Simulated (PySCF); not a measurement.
# NaAt+: bond curves at several levels of theory

The task here is to estimate one member of a computed series from the others.

The runs use PySCF 2.14.0; Na aug-cc-pVDZ, At aug-cc-pVDZ-PP with ECP60, scalar-relativistic core potentials.

The first run:

The job is set up so:

```
atoms                         : Na, At
charge                        : 1
basis                         : Na aug-cc-pVDZ, At aug-cc-pVDZ-PP with ECP60
Hamiltonian                   : scalar-relativistic core potentials
basis functions               : 59
electrons treated             : 35
masses in u                   : 22.9898, 209.9871
levels                        : PBE0, PBE, r²SCAN, LDA, TPSSh, M06, CAM-B3LYP, HF, MP2, SCS-MP2
grid                          : 80 radial by 434 angular points
occupations                   : held fixed by the projection of orbital angular momentum
dissociation limit            : Na+ + At, each in its ground configuration
starting distance in angstrom : 3.100
values of 2S to try           : 1, 3
```

Run with:

```sh
$ OMP_NUM_THREADS=1 python dia.py task.json out
```

Steps of the session up to this table: Input; First curve: PBE0; Other states along the same grid; PBE (GGA); r²SCAN (meta-GGA); LDA (local density); TPSSh; M06 (hybrid meta-GGA); CAM-B3LYP; UHF (mean field).

One table of the session follows, with a row left open; its other results are not shown here.

It belongs to the step «The curves together». Energy (eV) from each level's lowest point:

| R (Å) | UHF | UHF-MP2 | UHF-SCS-MP2 | LDA | PBE |
| --- | --- | --- | --- | --- | --- |
| 2.756 | 0.287 | 0.289 | 0.291 | 0.159 | 0.218 |
| 2.885 | 0.139 | 0.140 | 0.142 | 0.059 | 0.095 |
| 3.013 | ? | ? | ? | ? | ? |
| 3.109 | 0.020 | 0.020 | 0.020 | 0.000 | 0.007 |
| 3.205 | 0.004 | 0.003 | 0.003 | 0.002 | 0.000 |
| 3.301 | 0.000 | 0.000 | 0.000 | 0.015 | 0.005 |
| 3.429 | 0.009 | 0.011 | 0.010 | 0.043 | 0.025 |
| 3.590 | 0.034 | 0.039 | 0.038 | 0.088 | 0.062 |
| 3.782 | 0.074 | 0.083 | 0.083 | 0.147 | 0.114 |
| 4.038 | 0.130 | 0.147 | 0.146 | 0.224 | 0.185 |

Q: Estimate the row for R (Å) = 3.013 from the others.

Worked estimate for «UHF». A straight line through the neighbours (2.885, 0.139) and (3.109, 0.020) gives 0.139 + (0.020 − 0.139) × (3.013 − 2.885) / (3.109 − 2.885) = 0.071; a parabola fitted to 4 rows on both sides gives 0.051.

The run gave: UHF: 0.054; UHF-MP2: 0.055; UHF-SCS-MP2: 0.056; LDA: 0.012; PBE: 0.029. In «UHF» the line misses by +0.017 and the parabola by -0.003.

Limits of these values: At some levels the lowest empty orbital lies below the highest filled one (the two can be of opposite spin).
